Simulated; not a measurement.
**IrRh4: further runs on a relaxed guess**

This session takes a relaxed cell of IrRh4 and sets out to see whether it has a gap, which orbitals make up the states near it and how charge is shared, tighten the relaxation, test it by its phonons and get its elastic tensor.

Method: DFT PBE, scalar-relativistic, plane waves, PAW.

## 1. The starting structure

The structure is tetragonal, space group I4/m (No. 87). The conventional cell has a = 6.067 Å, b = 6.067 Å, c = 3.835 Å, α = 90.00°, β = 90.00°, γ = 90.00°. Ir (site symmetry 4/m) is surrounded by 12 Rh at 2.71 Å. Rh (site symmetry m) has 9 Rh at 2.70 to 2.73 Å and 3 Ir at 2.71 Å in its first shell of neighbours.

Structure file:

```
Ir Rh
1.0
    -3.03364    3.03364    1.91748
     3.03364   -3.03364    1.91748
     3.03364    3.03364   -1.91748
Ir Rh
1 4
Direct
  0.00000 0.00000 0.00000
  0.79932 0.60133 0.40064
  0.20068 0.39867 0.59936
  0.39867 0.79932 0.19799
  0.60133 0.20068 0.80201
```

It is the end of an earlier relaxation with the same method, from a generated guess; it is a trial structure. At a tolerance of 0.05 Å it has space group I4/m (No. 87); it has 14.12 Å³/atom, an uncorrected energy of -0.01 eV/atom over the elements.

## 2. Static run: bands, density of states and charges

input.yaml

```yaml
crystal:
  lattice:
    - [-3.0336387, 3.0336387, 1.9174808]
    - [3.0336387, -3.0336387, 1.9174808]
    - [3.0336387, 3.0336387, -1.9174808]
  atoms:
    - { symbol: Ir, position: [0.0, 0.0, 0.0] }
    - { symbol: Rh, position: [0.799318, 0.601326, 0.400644] }
    - { symbol: Rh, position: [0.200682, 0.398674, 0.599356] }
    - { symbol: Rh, position: [0.398674, 0.799318, 0.197992] }
    - { symbol: Rh, position: [0.601326, 0.200682, 0.802008] }
basis:
  ecutwfc: 420
kpoints:
  mp_grid: { grid: [12, 12, 12] }
  band_path:
    path:
      - [[0.0, 0.0, 0.0], [-0.5, 0.5, 0.0], [-0.5, 0.5, 0.5], [0.0, 0.0, 0.0], [-0.34987904, -0.34987904, 0.34987904]]
      - [[-0.65012096, 0.34987904, 0.65012096], [-0.5, 0.5, 0.5]]
      - [[-0.5, 0.5, 0.0], [-0.75, 0.25, 0.25], [-0.5, 0.0, 0.5], [0.0, 0.0, 0.0]]
    npoints: 14
hamiltonian:
  xc: pbe
scf:
  occupations: { method: gaussian, width: 0.1 }
  n_extra_bands: 12
output:
  forces: true
  stress: true
  eigenvalues: true
  populations: true
  dos: { projected: true, de: 0.02, nscf_kmesh: { grid: [15, 15, 15] } }
  bader: true
```

On the command line:

```
> dft run input.yaml --threads 1 --pin off --max-ram 3072MiB --backend cpu --events-out ev --progress --plain --runs-dir out
```

The log of the run:

```text
Warning: RAYON_NUM_THREADS=1 ignored (pool sized by the plan → 1); use --threads N
scf.n_extra_bands = 12 over 43 filled bands (N_el = 85.0): the run solves 55 bands
Engine: dft, aarch64-unknown-linux-gnu
Pseudopotentials: kind: paw
Pseudopotential: Ir, paw, valence charge 17, recommended cutoff 420 eV (normal), Ir.paw
Pseudopotential: Rh, paw, valence charge 17, recommended cutoff 420 eV (normal), Rh.paw
Functional definition: PBE
  parameter kappa = 0.804
  parameter beta = 0.06672455060314922
  exchange = pbe_x(kappa = kappa, mu = beta*pi^2/3)
  correlation = pbe_c(beta = beta)
Crystal: 5 atoms, lattice volume = 70.586 Å³
Basis set: ecut = 420 eV, 1359 PW (Γ), exchange–correlation on 64×64×64 points (8 copies of the dense FFT grid, shifted against one another)
Bands: 55, of which v1, the nominal top of the filled ones, is band 43 counted from 1 (42 counted from 0)
Symmetry: 8 space group operations
Space group: I4/m (ITA 87), of the structure as read, at distance tolerance 4.1e-5 Å
k-points: 242 of 1728
Non-local potential: Ir, projectors of the file, l = 0: 3, l = 1: 2, l = 2: 2, l = 3: 1
Non-local potential: Rh, projectors of the file, l = 0: 3, l = 1: 2, l = 2: 2, l = 3: 1
PAW form: soft (Blöchl's): semilocal exchange-correlation on the pseudo side does not see the compensation charge
PAW one-centre angular grid: Ir, 590 points (default); XC on 64 Gauss nodes
PAW one-centre angular grid: Rh, 590 points (default); XC on 64 Gauss nodes
Initial density: superposition of atomic densities (neutral atoms: chi_scale 0, normalization atom), corrected by the library's trained network
Initial wavefunctions: pseudopotential atomic-orbital guess
Functional: x = pbe(κ = 0.804, μ = 0.2195149727645171), c = pbe(β = 0.06672455060314922)
SCF iter   1: F=—  HF=-37546.953388 eV  |F-HF|=—  |Δ(HF+E_count)|=         —  Δρ=3.31e-3  dr2=3.06e-3  ethr=1.77e-3  ⟨swp⟩=5.3  Hψ=44231  notcnv=0  defer=146
preconditioner: auto → Kerker (q_TF=auto, 2.814 Å⁻¹)  [metal: Δε(μ)=0.001 eV  Ē_g=8.968 eV  σ=0.100 eV  W_gap=0.00  n_scr=16 (ndim 8)  ℏωp=29.6 eV  f_vac=0.000  D(μ)=6.29/eV (n_scr^D=70)]
SCF iter   2: F=—  HF=-37546.957720 eV  |F-HF|=—  |Δ(HF+E_count)|=   4.33e-3  Δρ=1.85e-3  dr2=1.13e-3  ethr=3.60e-6  ⟨swp⟩=2.9  Hψ=29508  notcnv=0  defer=232
SCF iter   3: F=—  HF=-37546.958209 eV  |F-HF|=—  |Δ(HF+E_count)|=   4.89e-4  Δρ=2.87e-4  dr2=9.91e-5  ethr=1.32e-6  ⟨swp⟩=2.0  Hψ=16860  notcnv=0  defer=232
SCF iter   4: F=—  HF=-37546.958195 eV  |F-HF|=—  |Δ(HF+E_count)|=   1.42e-5  Δρ=1.29e-4  dr2=1.03e-5  ethr=1.17e-7  ⟨swp⟩=1.8  Hψ=15901  notcnv=0  defer=232
SCF iter   5: F=—  HF=-37546.958194 eV  |F-HF|=—  |Δ(HF+E_count)|=   1.17e-6  Δρ=2.65e-5  dr2=4.41e-7  ethr=1.22e-8  ⟨swp⟩=2.2  Hψ=17527  notcnv=0  defer=232
SCF iter   6: F=-37546.958193 eV  HF=-37546.958193 eV  |F-HF|=9.39e-10  |Δ(HF+E_count)|=   3.00e-8  Δρ=5.36e-6  dr2=1.37e-8  ethr=1.18e-10  ⟨swp⟩=8.8  Hψ=51442  notcnv=0
SCF 1 converged in 6 iterations: F = -37546.958193 eV  dr2 = 1.37e-8
NSCF: frozen V_eff on 115 k-points
NSCF: frozen V_eff on 456 k-points
SCF converged after 6 iterations
Free energy (F): -37546.958193 eV
Harris-Foulkes:  -37546.958193 eV  (|F-HF|=9.39e-10)
Internal energy: -37546.926739 eV  (E = F + TS)
E sigma→0 (E₀):  -37546.942466 eV
Entropy (-TS):   -0.031455 eV (-6.291 meV/atom)
Fermi energy:    22.463943 eV
--- Per-component energies (eV) ---
  E_band       = -467.163557
  E_kinetic    = 2913.344511
  E_local      = -7442.772472  (includes V_loc(G=0)·N_el)
  E_nonlocal   = 1490.460810
  E_hartree    = 2650.452879
  E_xc         = -1154.906259
  E_vxc        = -1413.502213  (∫ρ·V_xc dr)
  E_paw        = -23570.605847  (= ΣΔE_a)
  E_vpaw       = -1315.606440  (= ΣTr[D̂ρ^β])
  E_aug_tail   = 0.003433  (compensation charges beyond the density's cutoff)
  E_ewald      = -12432.903793
  E_smearing   = -0.031455  (= −TS)
  E_closure    = 0.000000  (closes the sum)
  Σ components = -37546.958193   (vs F -37546.958193, Δ=0.00e0)
--- Forces (eV/Å), atoms counted from 1 ---
  atom   1  Ir    -0.00000000    -0.00000000    -0.00000000
  atom   2  Rh     0.00924349    -0.00972817    -0.00000000
  atom   3  Rh    -0.00924349     0.00972817     0.00000000
  atom   4  Rh    -0.00972817    -0.00924349     0.00000000
  atom   5  Rh     0.00972817     0.00924349     0.00000000
  max |Σ_I F_I| component: 1.73e-18 eV/Å
--- Stress (GPa, compression-positive) ---
       -0.004143      -0.000000       0.000000
        0.000000      -0.004143      -0.000000
        0.000000      -0.000000      -0.035428
  P = ⅓ Tr σ = -0.0146 GPa (-0.146 kbar)
--- Band table (eV; the first three rows and the last of 242) ---
  k-point 0: bands = ["-70.0357", "-56.3740", "-56.2754", "-56.2735", "-56.2735", "-26.9071", "-26.9071", "-26.8995", "-24.4093", "-24.3912", "-24.2713", "-24.2713", "-24.2657", "-24.2657", "-24.2492", "-24.1250", "-24.1072", "-23.9687", "-23.9468", "-23.9468", "13.9489", "17.3441", "17.4639", "17.6759", "17.6759", "17.8217", "17.8217", "17.9865", "18.1434", "18.8758", "19.0076", "19.0610", "19.0610", "19.3571", "19.3571", "19.4021", "21.4375", "21.4484", "21.4484", "21.4609", "21.5992", "21.6642", "22.6976", "22.7980", "23.0255", "23.0255", "27.6554", "27.8694", "27.8694", "28.7055", "33.6491", "33.7503", "33.9301", "34.1836", "34.1836"]
  k-point 1: bands = ["-70.0357", "-56.3727", "-56.2798", "-56.2733", "-56.2706", "-26.9074", "-26.9063", "-26.8997", "-24.4078", "-24.3911", "-24.2899", "-24.2756", "-24.2654", "-24.2652", "-24.2230", "-24.1210", "-24.1069", "-23.9709", "-23.9548", "-23.9471", "14.0223", "17.1434", "17.3827", "17.4969", "17.7032", "17.7955", "17.8313", "18.1474", "18.4251", "18.4754", "18.9289", "19.0258", "19.3142", "19.3887", "19.4113", "19.7277", "21.2464", "21.3534", "21.4281", "21.4780", "21.6529", "21.8785", "22.4543", "22.6643", "23.1115", "23.2410", "26.6520", "27.7474", "28.1714", "29.5204", "33.1114", "33.4742", "33.5929", "34.0661", "34.2130"]
  k-point 2: bands = ["-70.0357", "-56.3688", "-56.2866", "-56.2728", "-56.2682", "-26.9081", "-26.9041", "-26.9002", "-24.4150", "-24.3767", "-24.3174", "-24.2856", "-24.2639", "-24.2511", "-24.1894", "-24.1113", "-24.1062", "-23.9778", "-23.9775", "-23.9481", "14.2375", "16.7986", "17.1351", "17.3395", "17.7145", "17.7409", "17.7809", "18.3282", "18.3479", "18.8357", "18.8575", "18.9776", "19.1930", "19.4831", "19.5186", "20.5273", "21.1128", "21.2463", "21.3090", "21.5038", "21.6215", "22.0438", "22.2250", "22.5083", "23.2455", "23.4536", "25.5152", "27.4328", "28.2880", "30.8204", "32.3579", "33.0796", "33.1499", "33.9955", "34.2845"]
  k-point 241: bands = ["-70.0357", "-56.3093", "-56.3093", "-56.3047", "-56.2737", "-26.9054", "-26.8988", "-26.8988", "-24.4350", "-24.3711", "-24.3257", "-24.2534", "-24.2534", "-24.1106", "-24.1018", "-24.1018", "-24.0971", "-24.0971", "-24.0631", "-24.0210", "16.0194", "16.4319", "16.5479", "17.1274", "17.3443", "17.3443", "17.3793", "17.3793", "17.6859", "17.7490", "19.5177", "19.7380", "19.7638", "19.7638", "21.4963", "21.5300", "21.7225", "21.7225", "21.7362", "21.7362", "21.7437", "21.9314", "23.0829", "23.4455", "23.4455", "23.5319", "23.5319", "23.5398", "23.8548", "25.4141", "34.2366", "35.2750", "35.2750", "37.1407", "37.1407"]
--- Löwdin populations: 5 sites ---
  site symbol       q [e]
     0     Ir     16.6790
     1     Rh     16.9290
     2     Rh     16.9290
     3     Rh     16.9290
     4     Rh     16.9290
  spilling = 0.007119 (of n_electrons = 85.000000)
--- Bader charges: 5 sites ---
  site symbol  charge [e]  shift [e]
     0     Ir     -0.1389     0.0006
     1     Rh      0.0347     0.0001
     2     Rh      0.0347     0.0001
     3     Rh      0.0347     0.0001
     4     Rh      0.0347     0.0001
  estimated error of the sums over rays = 5.9e-4 e
```

Run time: 2.9 min. Hardware: 1 thread of Arm Neoverse V2, shared host; peak memory 1.2 GiB.

By site:

```
atom  Löwdin electrons  Bader charge (e)  Bader volume (Å³)
 Ir1             16.68             -0.14               15.6
 Rh2             16.93             +0.03               13.8
 Rh3             16.93             +0.03               13.8
 Rh4             16.93             +0.03               13.8
 Rh5             16.93             +0.03               13.8
```

The Löwdin counts miss 0.61 of the 85 electrons, which the atomic orbitals do not span, so they are no charges.

From bands.tsv, the levels nearest the Fermi level at the path's corners, in eV from the Fermi level:

```
point  band 39  band 40  band 41  band 42  band 43  band 44  band 45  band 46
    Γ    -1.02    -1.00    -0.86    -0.80     0.23     0.33     0.56     0.56
    X    -1.19    -1.06    -0.22    -0.06     0.30     0.58     0.61     1.06
    M    -0.73    -0.73    -0.72    -0.53     0.62     0.98     0.98     1.07
    Γ    -1.02    -1.00    -0.86    -0.80     0.23     0.33     0.56     0.56
    Z    -0.31    -0.19    -0.19     0.21     0.27     0.27     0.48     0.52
   Z0    -0.31    -0.19    -0.19     0.21     0.27     0.27     0.48     0.52
    M    -0.73    -0.73    -0.72    -0.53     0.62     0.98     0.98     1.07
    X    -1.19    -1.06    -0.22    -0.06     0.30     0.58     0.61     1.06
    P    -2.46    -1.24    -0.36    -0.36    -0.36    -0.32     1.06     1.49
    N    -1.58    -0.92    -0.74    -0.11     0.15     0.47     0.62     0.65
    Γ    -1.02    -1.00    -0.86    -0.80     0.23     0.33     0.56     0.56
```

Counts of states by energy window (eV from the Fermi level), total and by projection:

```csv
from,to,total,Ir 5d,Rh 5s,Rh 4d
-8,-7,0.44,0.00,0.28,0.02
-7,-6,1.82,0.15,0.42,0.82
-6,-5,7.58,1.79,0.96,4.66
-5,-4,6.25,1.30,0.26,4.55
-4,-3,7.19,1.16,0.30,5.53
-3,-2,8.72,1.30,0.37,6.79
-2,-1,6.94,1.01,0.23,5.49
-1,0,6.00,1.03,0.17,4.65
0,1,7.36,1.58,0.20,5.48
1,2,1.45,0.24,0.30,0.69
2,3,1.23,0.11,0.40,0.37
3,4,1.27,0.08,0.43,0.26
4,5,1.21,0.05,0.40,0.17
5,6,0.97,0.03,0.28,0.08
```

A further 40 or so states lie below the table's range.

## 3. Variant: xc revpbe, ecutwfc left out

input.yaml

```yaml
crystal:
  lattice:
    - [-3.0336387, 3.0336387, 1.9174808]
    - [3.0336387, -3.0336387, 1.9174808]
    - [3.0336387, 3.0336387, -1.9174808]
  atoms:
    - { symbol: Ir, position: [0.0, 0.0, 0.0] }
    - { symbol: Rh, position: [0.799318, 0.601326, 0.400644] }
    - { symbol: Rh, position: [0.200682, 0.398674, 0.599356] }
    - { symbol: Rh, position: [0.398674, 0.799318, 0.197992] }
    - { symbol: Rh, position: [0.601326, 0.200682, 0.802008] }
kpoints:
  mp_grid: { grid: [12, 12, 12] }
hamiltonian:
  xc: revpbe
scf:
  occupations: { method: gaussian, width: 0.1 }
output:
  forces: true
  eigenvalues: true
  stress: true
```

On the command line:

```
> dft run input.yaml --threads 1 --pin off --max-ram 3072MiB --backend cpu --events-out ev --progress --plain --runs-dir out
```

The log of the run (excerpt; [...] marks lines left out):

```text
Warning: RAYON_NUM_THREADS=1 ignored (pool sized by the plan → 1); use --threads N
[...]
[... 3 set-up lines as earlier in the session ...]
Functional definition: revPBE
[...]
Crystal: 5 atoms, lattice volume = 70.586 Å³
[...]
  atom   2  Rh     0.00814596    -0.00886586     0.00000000
  atom   3  Rh    -0.00814596     0.00886586     0.00000000
  atom   4  Rh    -0.00886586    -0.00814596     0.00000000
  atom   5  Rh     0.00886586     0.00814596     0.00000000
[...]
--- Stress (GPa, compression-positive) ---
        3.227934      -0.000000       0.000000
        0.000000       3.227934       0.000000
        0.000000      -0.000000       3.197621
  P = ⅓ Tr σ = 3.2178 GPa (32.178 kbar)
--- Band table (eV; the first three rows and the last of 242) ---
[...]
```

Run time: 35 s. Hardware: 1 thread of Arm Neoverse V2, shared host; peak memory 0.77 GiB.

```
    run     ending   energy change  pressure (GPa)  gap (eV)  force (eV/Å)  cycles     time
 step 2  converged               -             0.0      0.00          0.01       6  2.9 min
variant  converged  not comparable             3.2      0.00          0.01       6     35 s
```

A change of functional puts the total energy on another scale; the pressure goes from 0.0 to 3.2 GPa. At this fixed cell a higher pressure means that this functional prefers a larger volume than the reference.

(Continued in part 2 of 3.)
